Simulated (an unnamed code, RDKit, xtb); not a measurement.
# C3H12BNO: which of the isomers drawn lies lowest?, part 2 of 2

A sample of isomers of C3H12BNO is drawn. Aim: find which of them has the lowest free energy at 298.15 K, then its properties. The sample is small against all isomers, and the most stable one of this formula need not be in it.

xtb, the unnamed code and PySCF; isolated molecules. The steps go on from the part before.

### 9 Energies at the top level

Each finalist gets a single point at CCSD(T)/def2-SVP + MP2/def2-TZVPP - MP2/def2-SVP.

c177c, CCSD(T)/def2-SVP:

Input file input.yaml:

```yaml
crystal:
  periodic: [false, false, false]
  atoms:
    - {symbol: C, position_ang: [-1.393657, -0.838204, -0.989725]}
    - {symbol: C, position_ang: [-0.222004, -1.133482, -0.049581]}
    - {symbol: C, position_ang: [-0.016084, -0.090030, 1.060376]}
    - {symbol: B, position_ang: [1.157971, -0.380030, 2.140411]}
    - {symbol: N, position_ang: [2.659322, -0.268077, 1.285859]}
    - {symbol: O, position_ang: [1.204882, -1.678679, 2.740909]}
    - {symbol: H, position_ang: [-1.505908, -1.609726, -1.769881]}
    - {symbol: H, position_ang: [-2.343158, -0.786031, -0.431008]}
    - {symbol: H, position_ang: [-1.261028, 0.133089, -1.495976]}
    - {symbol: H, position_ang: [0.699472, -1.231298, -0.659790]}
    - {symbol: H, position_ang: [-0.373429, -2.135400, 0.397637]}
    - {symbol: H, position_ang: [0.127205, 0.905556, 0.593828]}
    - {symbol: H, position_ang: [-0.960914, 0.008296, 1.629802]}
    - {symbol: H, position_ang: [1.313091, 0.526224, 2.960205]}
    - {symbol: H, position_ang: [3.388686, -0.565341, 1.937639]}
    - {symbol: H, position_ang: [2.699029, -0.887217, 0.471608]}
    - {symbol: H, position_ang: [2.865626, 0.685858, 0.981552]}
    - {symbol: H, position_ang: [0.607372, -2.297087, 2.307558]}
basis:
  gaussian: {orbitals: def2-SVP}
correlation: {method: ccsd_t, frozen_orbitals: {O: 1, H: 0, "N": 1, C: 1, B: 1}}
```

On the command line:

```
$ dft run input.yaml --threads 4 --pin off --max-ram 7830MiB --events-out events.jsonl --progress --plain --runs-dir runs
```

The log of the run, cut to the lines that bear on the results:

```text
Warning: RAYON_NUM_THREADS=4 ignored (pool sized by the plan → 4); use --threads N
Functional definition: HF
  name "HF"
[...]
1480 factors; integrals over basis functions are off by at most 1.1e-3 eV
[...]
mean field -7467.88676068 eV, -274.4397765394 hartree, gradient 6.7e-7 eV, S^2 0.000000; 0 other end points of the search recorded, 0 dependent functions left out
6 core orbitals not correlated: weight in the atoms' cores, before any rotation towards them, 1.000 or more for the frozen orbitals, at most 0.000 for the correlated occupied ones
reference -7467.88676068 eV, -274.4397765394 hartree; 19, 19 occupied and 119, 119 virtual orbitals, 1480 factors
second order -24.73284860 eV of doubles, -0.00000000 eV of singles
cycle   1  -25.96332245 eV  change    -1.2e0 eV  update   9.7e-2
[...]
cycle   9  -26.70094867 eV  change    6.1e-6 eV  update   2.2e-5
perturbative correction -0.71916068 eV, -0.0264286676 hartree
Total energy: -7495.30687003 eV, -275.4474469723 hartree
```

Wall time 22 s (4 threads of Arm Neoverse V2, shared host); peak memory 1.3 GiB.

### 10 c177c at MP2/def2-TZVPP

Edit input.yaml of step 9 so:

```diff
@@ -22,3 +22,3 @@
 basis:
-  gaussian: {orbitals: def2-SVP}
-correlation: {method: ccsd_t, frozen_orbitals: {O: 1, H: 0, "N": 1, C: 1, B: 1}}
+  gaussian: {orbitals: def2-TZVPP}
+correlation: {method: mp2, frozen_orbitals: {O: 1, H: 0, "N": 1, C: 1, B: 1}}
```

On the command line:

```
$ dft run input.yaml --threads 4 --pin off --max-ram 7830MiB --events-out events.jsonl --progress --plain --runs-dir runs
```

The log of the run:

```text
Warning: RAYON_NUM_THREADS=4 ignored (pool sized by the plan → 4); use --threads N
[... 2 set-up lines as earlier in the session ...]
  exchange = exact_x
  correlation = 0
2060 factors; integrals over basis functions are off by at most 1.3e-3 eV
mean field evaluation 1: about -7469.4706 eV, gradient 5.3e1 eV
mean field evaluation 2: about -7469.7002 eV, gradient 5.3e1 eV
mean field evaluation 4: about -7476.2867 eV, gradient 5.3e0 eV
mean field evaluation 8: about -7476.3786 eV, gradient 3.3e-1 eV
mean field -7476.37900391 eV, -274.7518607221 hartree, gradient 1.4e-6 eV, S^2 0.000000; 0 other end points of the search recorded, 0 dependent functions left out
6 core orbitals not correlated: weight in the atoms' cores, before any rotation towards them, 1.000 or more for the frozen orbitals, at most 0.000 for the correlated occupied ones
reference -7476.37900391 eV, -274.7518607221 hartree; 19, 19 occupied and 329, 329 virtual orbitals, 2060 factors
second order -30.61236279 eV of doubles, -0.00000000 eV of singles
Total energy: -7506.99136670 eV, -275.8768443048 hartree
```

It took 6 s on 4 threads of Arm Neoverse V2, shared host; peak memory 1.3 GiB.

### 11 c714c at CCSD(T)/def2-SVP

Input file input.yaml:

```yaml
crystal:
  periodic: [false, false, false]
  atoms:
    - {symbol: C, position_ang: [-2.187434, -0.505235, -0.514465]}
    - {symbol: C, position_ang: [-0.851594, -0.709958, -1.233497]}
    - {symbol: C, position_ang: [0.379764, -0.649227, -0.329354]}
    - {symbol: B, position_ang: [2.079282, 0.808776, 1.163115]}
    - {symbol: N, position_ang: [0.616137, 0.661751, 0.312093]}
    - {symbol: O, position_ang: [3.114800, 0.621023, 0.190214]}
    - {symbol: H, position_ang: [-3.032818, -0.605539, -1.212496]}
    - {symbol: H, position_ang: [-2.267415, 0.496505, -0.059220]}
    - {symbol: H, position_ang: [-2.328346, -1.248248, 0.288175]}
    - {symbol: H, position_ang: [-0.849249, -1.695954, -1.728808]}
    - {symbol: H, position_ang: [-0.742949, 0.031090, -2.046876]}
    - {symbol: H, position_ang: [0.312984, -1.391703, 0.482114]}
    - {symbol: H, position_ang: [1.295547, -0.870142, -0.896508]}
    - {symbol: H, position_ang: [0.647765, 1.398512, -0.398953]}
    - {symbol: H, position_ang: [-0.140815, 0.910251, 0.953303]}
    - {symbol: H, position_ang: [1.985757, 1.965251, 1.572006]}
    - {symbol: H, position_ang: [1.986292, -0.046555, 2.046151]}
    - {symbol: H, position_ang: [3.577698, -0.210135, 0.325657]}
basis:
  gaussian:
    orbitals: def2-SVP
total_charge: 0
correlation:
  method: ccsd_t
  frozen_orbitals: {O: 1, H: 0, "N": 1, C: 1, B: 1}
```

On the command line:

```
$ dft run input.yaml --threads 4 --pin off --max-ram 7830MiB --events-out events.jsonl --progress --plain --runs-dir runs
```

The log of the run, cut to the lines that bear on the results:

```text
Warning: RAYON_NUM_THREADS=4 ignored (pool sized by the plan → 4); use --threads N
[... 2 set-up lines as earlier in the session ...]
[...]
1478 factors; integrals over basis functions are off by at most 1.2e-3 eV
[...]
mean field -7467.53589548 eV, -274.4268824812 hartree, gradient 9.2e-7 eV, S^2 0.000000; 0 other end points of the search recorded, 0 dependent functions left out
6 core orbitals not correlated: weight in the atoms' cores, before any rotation towards them, 1.000 or more for the frozen orbitals, at most 0.000 for the correlated occupied ones
reference -7467.53589548 eV, -274.4268824812 hartree; 19, 19 occupied and 119, 119 virtual orbitals, 1478 factors
second order -24.65464186 eV of doubles, -0.00000000 eV of singles
cycle   1  -25.90053309 eV  change    -1.2e0 eV  update   9.9e-2
[...]
cycle   9  -26.66001041 eV  change    4.4e-6 eV  update   2.4e-5
perturbative correction -0.71472326 eV, -0.0262655954 hartree
Total energy: -7494.91062915 eV, -275.4328853882 hartree
```

It took 21 s on 4 threads of Arm Neoverse V2, shared host; peak memory 1.3 GiB.

### 12 The ranking

Energies in kcal/mol from c177c; G adds the thermal terms to the CCSD(T)/def2-SVP + MP2/def2-TZVPP - MP2/def2-SVP energy. The columns left of the relaxed level are at the tight-binding geometries.

| label | SMILES | spin | GFN2-xTB | HF/STO-3G | r2SCAN-D4/def2-SVP | B3LYP/def2-SVP | HF/def2-SVP | MP2/def2-SVP | CCSD(T)/def2-SVP + MP2/def2-TZVPP - MP2/def2-SVP | G | share at equilibrium | T1 |
| --- | --- | --- | --- | --- | --- | --- | --- | --- | --- | --- | --- | --- |
| c177c | CCC[B@H-]([NH3+])O | singlet | 0.0 | 0.0 | 0.0 | 0.0 | 0.0 | 0.0 | 0.0 | 0.0 | 100.0 % | 0.009 |
| c714c | CCC[NH2+][BH2-]O | singlet | -7.2 | 4.2 | 9.8 | 8.4 | 8.1 | 9.9 | 10.2 | 10.6 | < 0.1 % | 0.009 |
| c484a | CC(C)O[BH2-][NH3+] | singlet | -1.0 | 3.3 | 10.7 | 9.1 | 8.7 | 11.6 | 12.4 | 11.0 | < 0.1 % | 0.009 |

Lowest found: c177c, `CCC[B@H-]([NH3+])O`, a singlet. Some bond lengths: C1–C2 1.531 Å, C2–C3 1.537 Å, C3–B4 1.621 Å, B4–N5 1.731 Å, B4–O6 1.432 Å, C1–H7 1.103 Å, C1–H8 1.103 Å, C1–H9 1.103 Å, C2–H10 1.110 Å, C2–H11 1.108 Å, C3–H12 1.109 Å, C3–H13 1.108 Å, B4–H14 1.232 Å, N5–H15 1.022 Å, N5–H16 1.024 Å, N5–H17 1.022 Å. Some angles: C1–C2–C3 114.5°, C2–C3–B4 117.2°, C3–B4–N5 106.7°, C3–B4–O6 117.7°, N5–B4–O6 103.7°, C1–C2–H10 108.4°, C1–C2–H11 108.5°, C3–C2–H10 110.2°, C3–C2–H11 109.9°, C2–C1–H7 112.2°.

```xyz
18

C    -1.3937   -0.8382   -0.9897
C    -0.2220   -1.1335   -0.0496
C    -0.0161   -0.0900    1.0604
B     1.1580   -0.3800    2.1404
N     2.6593   -0.2681    1.2859
O     1.2049   -1.6787    2.7409
H    -1.5059   -1.6097   -1.7699
H    -2.3432   -0.7860   -0.4310
H    -1.2610    0.1331   -1.4960
H     0.6995   -1.2313   -0.6598
H    -0.3734   -2.1354    0.3976
H     0.1272    0.9056    0.5938
H    -0.9609    0.0083    1.6298
H     1.3131    0.5262    2.9602
H     3.3887   -0.5653    1.9376
H     2.6990   -0.8872    0.4716
H     2.8656    0.6859    0.9816
H     0.6074   -2.2971    2.3076
```

### 13 Outcome

This closing draws on all 2 parts.

```
                                 quantity                                                                     value
                   lowest structure found                                               CCC[B@H-]([NH3+])O, singlet
                            next finalist                      CCC[NH2+][BH2-]O, singlet, 10.6 kcal/mol higher in G
share at equilibrium, among the finalists                                                                   100.0 %
                                   funnel  38 starts, 34 minima at GFN2-xTB, 16 screening runs, 4 relaxed, 3 ranked
```

**Reading.** The search ends on `CCC[B@H-]([NH3+])O`. The margin of 10.6 kcal/mol over the next finalist is beyond the usual error of the last level; it says nothing of structures that weren't ranked. HF/STO-3G, r2SCAN-D4/def2-SVP, B3LYP/def2-SVP, HF/def2-SVP and MP2/def2-SVP already put its bonding pattern lowest among the structures in one piece; GFN2-xTB favours the singlet CC[N@H+](C)[BH2-]O (c135c, not a finalist). 8 minima inside the window were never screened. The search is not exhaustive (a finite list of starts, one conformer a finalist), so a lower isomer can't be ruled out. Only 10 drawn patterns were tried, so whole families of isomers are missing, and the result ranks this sample alone. The lowest isomer need not be the one that is made and kept in a bottle, which depends on barriers.
